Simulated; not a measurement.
# SiMo6: from a guess to a relaxed structure, part 3 of 3

Where does this trial cell of SiMo6 go when cell and atoms are let free?

DFT PBE, scalar-relativistic, plane waves, PAW. Earlier steps stand in the parts before.

### 4 Spin check on a coarse mesh

Contents of input.yaml:

```yaml
crystal:
  lattice:
    - [6.0125777343, 0.0, 0.0]
    - [0.0, 6.0125777343, 0.0]
    - [0.0, 0.0, 6.0125777343]
  atoms:
    - { symbol: Si, position: [0.0, 0.0, 0.0] }
    - { symbol: Mo, position: [0.2002310282, 0.5, 0.5], spin: 1.0 }
    - { symbol: Mo, position: [0.5, 0.2002310282, 0.5], spin: 1.0 }
    - { symbol: Mo, position: [0.7997689718, 0.5, 0.5], spin: 1.0 }
    - { symbol: Mo, position: [0.5, 0.7997689718, 0.5], spin: 1.0 }
    - { symbol: Mo, position: [0.5, 0.5, 0.2002310282], spin: 1.0 }
    - { symbol: Mo, position: [0.5, 0.5, 0.7997689718], spin: 1.0 }
basis:
  ecutwfc: 420
kpoints:
  mp_grid: { grid: [4, 4, 4] }
hamiltonian:
  xc: pbe
scf:
  occupations: { method: gaussian, width: 0.1 }
  lower_state_search: "off"
output:
  forces: true
  stress: true
  eigenvalues: true
  populations: true
magnetization:
  spin_polarized: true
```

Started as:

```bash
$ dft run input.yaml --threads 1 --pin off --max-ram 2048MiB --backend cpu --events-out ev --progress --plain --runs-dir out
```

What it wrote (excerpt; [...] marks lines left out):

```text
[...]
SCF converged after 16 iterations
Magnetization: -0.0000 μB (44.0000 up, 44.0000 down)
Absolute magnetization: 0.0000 μB (∫|ρ↑−ρ↓|, with the PAW one-centre terms)
Spin contamination: 0.0000 ħ² per cell (⟨S²⟩ above its minimum at these occupations)
[...]
Free energy (F): -30354.120668 eV
[...]
E sigma→0 (E₀):  -30354.096990 eV
Entropy (-TS):   -0.047356 eV (-6.765 meV/atom)
Fermi energy:    7.302035 eV
[...]
        0.000000       0.000000      -0.020625
  P = ⅓ Tr σ = -0.0206 GPa (-0.206 kbar)
--- Band table (eV; the first three rows and the last of 20) ---
[...]
--- Löwdin populations: 7 sites ---
  site symbol       q [e]    m [muB]
     0     Si      4.1381     0.0000
     1     Mo     13.9243    -0.0000
     2     Mo     13.9243    -0.0000
     3     Mo     13.9243    -0.0000
     4     Mo     13.9243    -0.0000
     5     Mo     13.9243    -0.0000
     6     Mo     13.9243    -0.0000
  spilling = 0.003589 (of n_electrons = 88.000000)
```

Wall time 13 s (1 thread of AMD EPYC 9R45 (Zen 5), shared host); peak memory 0.61 GiB.

Per atom:

| atom | Löwdin electrons |
| --- | --- |
| Si1 | 4.14 |
| Mo2 | 13.92 |
| Mo3 | 13.92 |
| Mo4 | 13.92 |
| Mo5 | 13.92 |
| Mo6 | 13.92 |
| Mo7 | 13.92 |

The Löwdin counts miss 0.32 of the 88 electrons, which the atomic orbitals do not span, so they are no charges.

The same cell is solved with trial moments on Mo. The largest site moment that stays is 0.00 μB and the cell's total 0.00 μB. The workflow keeps spin only above 0.25 μB on a site, so the next run goes without spin.

### 5 Relaxation on the finer mesh

The end of the coarse run is made exact in the group found at a tolerance of 0.06 Å and reduced to its primitive cell.

Contents of input.yaml:

```yaml
crystal:
  lattice:
    - [6.0125777343, 0.0, 0.0]
    - [0.0, 6.0125777343, 0.0]
    - [0.0, 0.0, 6.0125777343]
  atoms:
    - { symbol: Si, position: [0.0, 0.0, 0.0] }
    - { symbol: Mo, position: [0.2002310282, 0.5, 0.5] }
    - { symbol: Mo, position: [0.5, 0.2002310282, 0.5] }
    - { symbol: Mo, position: [0.7997689718, 0.5, 0.5] }
    - { symbol: Mo, position: [0.5, 0.7997689718, 0.5] }
    - { symbol: Mo, position: [0.5, 0.5, 0.2002310282] }
    - { symbol: Mo, position: [0.5, 0.5, 0.7997689718] }
basis:
  ecutwfc: 420
kpoints:
  mp_grid: { grid: [6, 6, 6] }
hamiltonian:
  xc: pbe
scf:
  occupations: { method: gaussian, width: 0.1 }
output:
  forces: true
  stress: true
  eigenvalues: true
relax:
  adjacent_minimum: "off"
  f_tol: 0.01
  max_steps: 80
  cell: { stress_tol: 0.05 }
```

Started as:

```bash
$ dft run input.yaml --threads 1 --pin off --max-ram 2048MiB --backend cpu --events-out ev --progress --plain --runs-dir out
```

What it wrote:

```text
Warning: RAYON_NUM_THREADS=1 ignored (pool sized by the plan → 1); use --threads N
[... 9 set-up lines as earlier in the session ...]
Crystal: 7 atoms, lattice volume = 217.361 Å³
Basis set: ecut = 420 eV, 4169 PW (Γ), exchange–correlation on 90×90×90 points (8 copies of the dense FFT grid, shifted against one another)
Bands: 53, of which v1, the nominal top of the filled ones, is band 44 counted from 1 (43 counted from 0)
[... 1 set-up line as earlier in the session ...]
Space group: Pm-3m (ITA 221), of the structure as read, at distance tolerance 6.0e-5 Å
k-points: 20 of 216
[... 8 set-up lines as earlier in the session ...]
SCF iter   1: F=—  HF=-30354.253061 eV  |F-HF|=—  |Δ(HF+E_count)|=         —  Δρ=1.45e-2  dr2=9.33e-1  ethr=1.77e-3  ⟨swp⟩=6.5  Hψ=3681  notcnv=0
preconditioner: auto → LDOS  [metal: Δε(μ)=0.056 eV  Ē_g=3.035 eV  σ=0.100 eV  W_gap=0.29  n_scr=56 (ndim 8)  ℏωp=15.9 eV  f_vac=0.064  D(μ)=7.05/eV (n_scr^D=56)  β→1.0]
SCF iter   2: F=—  HF=-30354.186300 eV  |F-HF|=—  |Δ(HF+E_count)|=   6.68e-2  Δρ=6.60e-3  dr2=2.61e-1  ethr=1.06e-3  ⟨swp⟩=2.9  Hψ=1810  notcnv=0  defer=48
SCF iter   3: F=—  HF=-30354.165202 eV  |F-HF|=—  |Δ(HF+E_count)|=   2.11e-2  Δρ=4.36e-3  dr2=1.47e-1  ethr=2.97e-4  ⟨swp⟩=2.5  Hψ=1799  notcnv=0  defer=48
SCF iter   4: F=—  HF=-30354.135276 eV  |F-HF|=—  |Δ(HF+E_count)|=   2.99e-2  Δρ=1.34e-3  dr2=1.51e-2  ethr=1.67e-4  ⟨swp⟩=2.1  Hψ=1536  notcnv=0  defer=36
SCF iter   5: F=—  HF=-30354.132631 eV  |F-HF|=—  |Δ(HF+E_count)|=   2.65e-3  Δρ=3.64e-4  dr2=6.55e-4  ethr=1.71e-5  ⟨swp⟩=2.0  Hψ=1402  notcnv=0  defer=36
SCF iter   6: F=—  HF=-30354.132594 eV  |F-HF|=—  |Δ(HF+E_count)|=   3.73e-5  Δρ=6.17e-5  dr2=9.85e-6  ethr=7.44e-7  ⟨swp⟩=2.0  Hψ=1405  notcnv=0  defer=36
SCF iter   7: F=—  HF=-30354.132451 eV  |F-HF|=—  |Δ(HF+E_count)|=   1.43e-4  Δρ=1.46e-5  dr2=3.32e-7  ethr=1.12e-8  ⟨swp⟩=2.1  Hψ=1447  notcnv=0  defer=36
SCF iter   8: F=-30354.132451 eV  HF=-30354.132451 eV  |F-HF|=1.17e-8  |Δ(HF+E_count)|=   1.39e-7  Δρ=3.26e-6  dr2=2.77e-8  ethr=1.14e-10  ⟨swp⟩=11.4  Hψ=4285  notcnv=0
SCF 1 converged in 8 iterations: F = -30354.132451 eV  dr2 = 2.77e-8
relax step   1: F+E_penalty+E_count = -30354.13245106 eV  Δ(F+E_penalty+E_count) = +0.000e0 eV  max|allowed force component| = 2.106e-2 eV/Å  Δτ_max = 0.0000 Å  P = +0.135 GPa  Ω = 217.361 Å³  (8 SCF iters, dr2 threshold 1.00e-7 eV, accepted)
Crystal: 7 atoms, lattice volume = 217.803 Å³
Basis set: ecut = 420 eV, 4337 PW (Γ), exchange–correlation on 90×90×90 points (8 copies of the dense FFT grid, shifted against one another)
[... 2 set-up lines as earlier in the session ...]
iter 1 solved again at ethr=4.40e-7 eV; its pass at ethr=3.10e-3 eV (dr2=3.88e-4 eV) is discarded
SCF iter   1: F=—  HF=-30354.132733 eV  |F-HF|=—  |Δ(HF+E_count)|=         —  Δρ=2.15e-4  dr2=4.10e-4  ethr=4.40e-7  ⟨swp⟩=2.5  Hψ=4263  notcnv=0
preconditioner: auto → LDOS  [metal: Δε(μ)=0.027 eV  Ē_g=3.030 eV  σ=0.100 eV  W_gap=0.15  n_scr=56 (ndim 8)  ℏωp=15.9 eV  f_vac=0.051  D(μ)=6.95/eV (n_scr^D=56)  β→1.0]
SCF iter   2: F=—  HF=-30354.132751 eV  |F-HF|=—  |Δ(HF+E_count)|=   1.84e-5  Δρ=2.05e-4  dr2=3.28e-4  ethr=4.40e-7  ⟨swp⟩=2.0  Hψ=1620  notcnv=0
SCF iter   3: F=—  HF=-30354.132674 eV  |F-HF|=—  |Δ(HF+E_count)|=   7.77e-5  Δρ=3.72e-5  dr2=6.45e-6  ethr=3.73e-7  ⟨swp⟩=2.0  Hψ=1420  notcnv=0
SCF iter   4: F=—  HF=-30354.132535 eV  |F-HF|=—  |Δ(HF+E_count)|=   1.38e-4  Δρ=9.11e-6  dr2=2.79e-7  ethr=7.33e-9  ⟨swp⟩=2.0  Hψ=1447  notcnv=0
SCF iter   5: F=-30354.132535 eV  HF=-30354.132535 eV  |F-HF|=8.20e-9  |Δ(HF+E_count)|=   8.14e-8  Δρ=3.28e-6  dr2=2.24e-8  ethr=5.15e-11  ⟨swp⟩=5.0  Hψ=3488  notcnv=0
SCF 2 converged in 5 iterations: F = -30354.132535 eV  dr2 = 2.24e-8
relax step   2: F+E_penalty+E_count = -30354.13253540 eV  Δ(F+E_penalty+E_count) = -8.434e-5 eV  max|allowed force component| = 1.589e-2 eV/Å  Δτ_max = 0.0004 Å  P = -0.037 GPa  Ω = 217.803 Å³  energy of the carried Pulay correction = -5.595e-5 eV  (5 SCF iters, dr2 threshold 4.53e-8 eV, accepted)
Crystal: 7 atoms, lattice volume = 217.721 Å³
iter 1 solved again at ethr=3.07e-8 eV; its pass at ethr=3.10e-3 eV (dr2=2.70e-5 eV) is discarded
SCF iter   1: F=—  HF=-30354.132728 eV  |F-HF|=—  |Δ(HF+E_count)|=         —  Δρ=6.96e-5  dr2=3.08e-5  ethr=3.07e-8  ⟨swp⟩=2.5  Hψ=4469  notcnv=0
preconditioner: auto → LDOS  [metal: Δε(μ)=0.027 eV  Ē_g=3.033 eV  σ=0.100 eV  W_gap=0.15  n_scr=56 (ndim 8)  ℏωp=15.9 eV  f_vac=0.051  D(μ)=6.90/eV (n_scr^D=56)  β→1.0]
SCF iter   2: F=—  HF=-30354.132725 eV  |F-HF|=—  |Δ(HF+E_count)|=   2.60e-6  Δρ=6.46e-5  dr2=3.10e-5  ethr=3.07e-8  ⟨swp⟩=2.1  Hψ=1626  notcnv=0
SCF iter   3: F=—  HF=-30354.132722 eV  |F-HF|=—  |Δ(HF+E_count)|=   3.46e-6  Δρ=1.43e-5  dr2=1.32e-6  ethr=3.07e-8  ⟨swp⟩=2.1  Hψ=1608  notcnv=0
SCF iter   4: F=—  HF=-30354.132568 eV  |F-HF|=—  |Δ(HF+E_count)|=   1.54e-4  Δρ=3.28e-6  dr2=3.78e-8  ethr=1.50e-9  ⟨swp⟩=2.1  Hψ=1566  notcnv=0
SCF iter   5: F=-30354.132568 eV  HF=-30354.132568 eV  |F-HF|=9.46e-11  |Δ(HF+E_count)|=   1.87e-9  Δρ=6.79e-7  dr2=8.35e-10  ethr=1.79e-11  ⟨swp⟩=4.6  Hψ=3361  notcnv=0
SCF 3 converged in 5 iterations: F = -30354.132568 eV  dr2 = 8.35e-10
relax step   3: F+E_penalty+E_count = -30354.13256789 eV  Δ(F+E_penalty+E_count) = -3.249e-5 eV  max|allowed force component| = 4.469e-3 eV/Å  Δτ_max = 0.0002 Å  P = +0.004 GPa  Ω = 217.721 Å³  energy of the carried Pulay correction = -4.559e-5 eV  (5 SCF iters, dr2 threshold 1.58e-8 eV, accepted)
Initial wavefunctions: pseudopotential atomic-orbital guess (no wavefunctions were taken with the density)
iter 1 solved again at ethr=2.68e-7 eV; its pass at ethr=3.10e-3 eV (dr2=2.36e-4 eV) is discarded
SCF iter   1: F=—  HF=-30354.132646 eV  |F-HF|=—  |Δ(HF+E_count)|=         —  Δρ=4.49e-5  dr2=9.49e-8  ethr=2.68e-7  ⟨swp⟩=4.0  Hψ=6797  notcnv=0
eigensolver tolerance schedule: the retry pair's looser diagonalisation over-reported the residual by 2482.82 of it (diagonalisation noise at 0.27 of the residual, at the tolerance the schedule requests for it); recorded, not acted on — ethr = c·dr2/N_el stays at c = 1.0e-1
preconditioner: auto → LDOS  [metal: Δε(μ)=0.027 eV  Ē_g=3.032 eV  σ=0.100 eV  W_gap=0.15  n_scr=56 (ndim 8)  ℏωp=15.9 eV  f_vac=0.051  D(μ)=6.91/eV (n_scr^D=56)  β→1.0]
SCF iter   2: F=—  HF=-30354.132619 eV  |F-HF|=—  |Δ(HF+E_count)|=   2.72e-5  Δρ=1.08e-6  dr2=2.16e-9  ethr=1.08e-10  ⟨swp⟩=3.0  Hψ=2122  notcnv=0
SCF iter   3: F=—  HF=-30354.132619 eV  |F-HF|=—  |Δ(HF+E_count)|=  2.18e-10  Δρ=4.96e-7  dr2=6.28e-10  ethr=1.00e-12  ⟨swp⟩=9.2  Hψ=4796  notcnv=0
SCF iter   4: F=-30354.132619 eV  HF=-30354.132619 eV  |F-HF|=0.00e0  |Δ(HF+E_count)|=  1.46e-10  Δρ=7.24e-8  dr2=1.48e-11  ethr=1.00e-12  ⟨swp⟩=3.2  Hψ=4241  notcnv=0
SCF 4 converged in 4 iterations: F = -30354.132619 eV  dr2 = 1.48e-11
relax step   4: F+E_penalty+E_count = -30354.13261924 eV  Δ(F+E_penalty+E_count) = -5.135e-5 eV  max|allowed force component| = 4.472e-3 eV/Å  Δτ_max = 0.0000 Å  P = +0.003 GPa  Ω = 217.721 Å³  stress off target by 3.47e-3 GPa  SCF on the basis re-selected at this cell (its energy is not comparable with the rows above)  (4 SCF iters)
basis re-selected at this cell: Δ(F+E_penalty+E_count) = -5.135e-5 eV, ΔP = -0.000 GPa vs the last step (what re-selecting the basis moved, of the pressure what is left beyond the Pulay correction that the steps carried, after the strain that the cell walked since its last selection, with what the two solves' SCF thresholds leave and, on support functions, any second-order correction that the steps lacked; it is no measure of the basis error at this ecutwfc). This SCF's stress stands 3.47e-3 GPa from its target on what of the cell is left free (relax.cell.stress_tol is 5.00e-2 GPa) and its largest allowed force component is 4.47e-3 eV/Å (relax.f_tol is 1.00e-2 eV/Å): within both
SCF converged after 4 iterations
Free energy (F): -30354.132619 eV
Harris-Foulkes:  -30354.132619 eV  (|F-HF|=0.00e0)
Internal energy: -30354.098072 eV  (E = F + TS)
E sigma→0 (E₀):  -30354.115346 eV
Entropy (-TS):   -0.034547 eV (-4.935 meV/atom)
Fermi energy:    7.346625 eV
--- Per-component energies (eV) ---
  E_band       = -1388.117691
  E_kinetic    = 2683.168505
  E_local      = -13046.790895  (includes V_loc(G=0)·N_el)
  E_nonlocal   = 906.024328
  E_hartree    = 5172.579887
  E_xc         = -1140.637560
  E_vxc        = -1399.497246  (∫ρ·V_xc dr)
  E_paw        = -19726.755932  (= ΣΔE_a)
  E_vpaw       = -876.182343  (= ΣTr[D̂ρ^β])
  E_aug_tail   = 0.000271  (compensation charges beyond the density's cutoff)
  E_ewald      = -5201.686676
  E_smearing   = -0.034547  (= −TS)
  E_closure    = 0.000000  (closes the sum)
  Σ components = -30354.132619   (vs F -30354.132619, Δ=0.00e0)
--- Forces (eV/Å), atoms counted from 1 ---
  atom   1  Si    -0.00000000    -0.00000000    -0.00000000
  atom   2  Mo     0.00447214    -0.00000000    -0.00000000
  atom   3  Mo     0.00000000     0.00447214    -0.00000000
  atom   4  Mo    -0.00447214     0.00000000     0.00000000
  atom   5  Mo    -0.00000000    -0.00447214     0.00000000
  atom   6  Mo     0.00000000    -0.00000000     0.00447214
  atom   7  Mo    -0.00000000     0.00000000    -0.00447214
  max |Σ_I F_I| component: 1.07e-17 eV/Å
--- Stress (GPa, compression-positive) ---
        0.003472       0.000000      -0.000000
        0.000000       0.003472      -0.000000
       -0.000000      -0.000000       0.003472
  P = ⅓ Tr σ = 0.0035 GPa (0.035 kbar)
--- Band table (eV; the first three rows and the last of 20) ---
  k-point 0: bands = ["-53.1777", "-52.8269", "-52.8269", "-52.7264", "-52.7264", "-52.7264", "-28.6511", "-27.4237", "-27.4237", "-27.4237", "-27.3516", "-27.3516", "-27.3516", "-27.2982", "-27.2982", "-26.9557", "-26.9557", "-26.9557", "-26.4139", "-26.4139", "-26.4139", "-26.1455", "-26.1455", "-26.1455", "0.9638", "1.8222", "4.6329", "4.7049", "4.7049", "4.7049", "5.4250", "5.4363", "5.4363", "5.5774", "5.5774", "5.5774", "6.3176", "6.3176", "6.3176", "6.9947", "6.9947", "6.9947", "7.2235", "7.2235", "8.2346", "8.2346", "8.2346", "8.2818", "8.2818", "8.2818", "8.9488", "8.9488", "8.9488"]
  k-point 1: bands = ["-53.1683", "-52.8618", "-52.8269", "-52.7264", "-52.7264", "-52.7009", "-28.6112", "-27.6424", "-27.4269", "-27.4269", "-27.3584", "-27.3584", "-27.3516", "-27.2982", "-27.1051", "-26.9557", "-26.9334", "-26.9334", "-26.4333", "-26.4333", "-26.4138", "-26.1603", "-26.1383", "-26.1383", "0.9898", "1.9425", "4.4987", "4.6815", "4.7115", "4.7115", "5.3296", "5.4305", "5.4305", "5.4559", "5.5272", "5.6559", "6.2967", "6.4936", "6.4936", "6.9172", "7.0114", "7.0114", "7.1229", "7.2243", "7.9682", "7.9682", "8.0150", "8.3960", "8.6909", "8.6909", "8.8837", "8.9261", "8.9261"]
  k-point 2: bands = ["-53.1455", "-52.9165", "-52.8269", "-52.7264", "-52.7264", "-52.6689", "-28.5062", "-27.8954", "-27.4343", "-27.4343", "-27.3689", "-27.3689", "-27.3516", "-27.2982", "-26.9557", "-26.9241", "-26.8872", "-26.8872", "-26.4740", "-26.4740", "-26.4138", "-26.1946", "-26.1258", "-26.1258", "1.0425", "2.2382", "4.2433", "4.5021", "4.7232", "4.7232", "5.2179", "5.2410", "5.2410", "5.6121", "5.7346", "5.7632", "6.2394", "6.5762", "6.6625", "6.6625", "7.1137", "7.1147", "7.1147", "7.2261", "7.5750", "7.8773", "7.8773", "8.6524", "8.6923", "8.8248", "8.8248", "9.2335", "9.2335"]
  k-point 19: bands = ["-52.9701", "-52.9431", "-52.9431", "-52.9431", "-52.6055", "-52.6055", "-27.9972", "-27.9972", "-27.9972", "-27.5103", "-27.5103", "-27.5103", "-27.4305", "-26.7842", "-26.7842", "-26.7842", "-26.7182", "-26.7182", "-26.7182", "-26.5937", "-26.5937", "-26.5937", "-25.9416", "-25.9416", "1.1222", "4.0986", "4.0986", "4.0986", "4.4971", "4.8679", "4.8679", "4.8679", "4.9203", "6.2232", "6.4373", "6.4373", "6.4479", "6.4479", "6.4479", "6.6275", "6.6275", "6.6275", "6.8107", "6.8107", "6.8107", "7.9836", "7.9836", "7.9836", "8.7687", "8.7687", "8.7687", "8.9826", "8.9826"]
--- Relaxed structure (3 steps of the walk, 3 accepted, 1 SCFs on fresh bases) ---
  F+E_penalty+E_count = -30354.13261924 eV   max|allowed force component| = 4.472e-3 eV/Å   (the final SCF, on the basis selected at the relaxed cell)
  cell:  # Å, volume = 217.7211 Å³
    - [6.015893701475798, -1.9259299443872356e-34, 0.0]
    - [-6.419766481290786e-35, 6.015893701475798, 0.0]
    - [-3.209883240645393e-35, 0.0, 6.015893701475798]
  atoms:
    - { symbol: Si, position: [-5.655594336286123e-35, 6.440084082289986e-21, 4.5080588576029856e-21] }
    - { symbol: Mo, position: [0.20020674322581627, 0.5, 0.5] }
    - { symbol: Mo, position: [0.5, 0.20020674322581627, 0.5] }
    - { symbol: Mo, position: [0.7997932567741837, 0.5, 0.5] }
    - { symbol: Mo, position: [0.5, 0.7997932567741837, 0.5] }
    - { symbol: Mo, position: [0.5, 0.5, 0.20020674322581627] }
    - { symbol: Mo, position: [0.5, 0.5, 0.7997932567741837] }
```

Wall time 23 s (1 thread of AMD EPYC 9R45 (Zen 5), shared host); peak memory 0.58 GiB.

The steps of the relaxation:

| step | E - E(step 1) (eV/cell) | largest force component (eV/Å) | pressure (GPa) | volume (Å³) |
| --- | --- | --- | --- | --- |
| 1 | 0.0000 | 0.0211 | 0.13 | 217.36 |
| 2 | -0.0001 | 0.0159 | -0.04 | 217.80 |
| 3 | -0.0001 | 0.0045 | 0.00 | 217.72 |
| 4 | -0.0002 | 0.0045 | 0.00 | 217.72 |

Step 1 is the start. Step 4 repeats the geometry before it on a plane-wave basis chosen anew for that cell, so its energy need not be comparable with the rows above.

|  | before | after | change |
| --- | --- | --- | --- |
| a (Å) | 6.013 | 6.016 | +0.1 % |
| b (Å) | 6.013 | 6.016 | +0.1 % |
| c (Å) | 6.013 | 6.016 | +0.1 % |
| volume (Å³/atom) | 31.05 | 31.10 | +0.2 % |
| shortest distance (Å) | 2.408 | 2.409 | 0.0 % |
| space group (0.01 Å) | Pm-3m | Pm-3m | same |

The run keeps the 48 symmetry operations of the start, so it could not have lowered the symmetry.

### 6 Results

This closing draws on all 3 parts. Changes of volume or cell count from the first structure of part 1.

| quantity | value |
| --- | --- |
| symmetry at the end (tolerance 0.05 Å) | space group Pm-3m (No. 221) |
| conventional cell | a = 6.016 Å, b = 6.016 Å, c = 6.016 Å, α = 90.00°, β = 90.00°, γ = 90.00° |
| volume | 31.10 Å³/atom |
| energy over the elements | +2.55 eV/atom |
| gap on the mesh | none (metal) |

What this shows: The space group Pm-3m (No. 221) is kept, and the volume per atom grows by 90.2 % from the first guess. The formation energy is positive, so the separate elements lie lower. No finished test with a distortion of lower symmetry is shown, so the end may be a saddle point. Other magnetic orders were not searched.
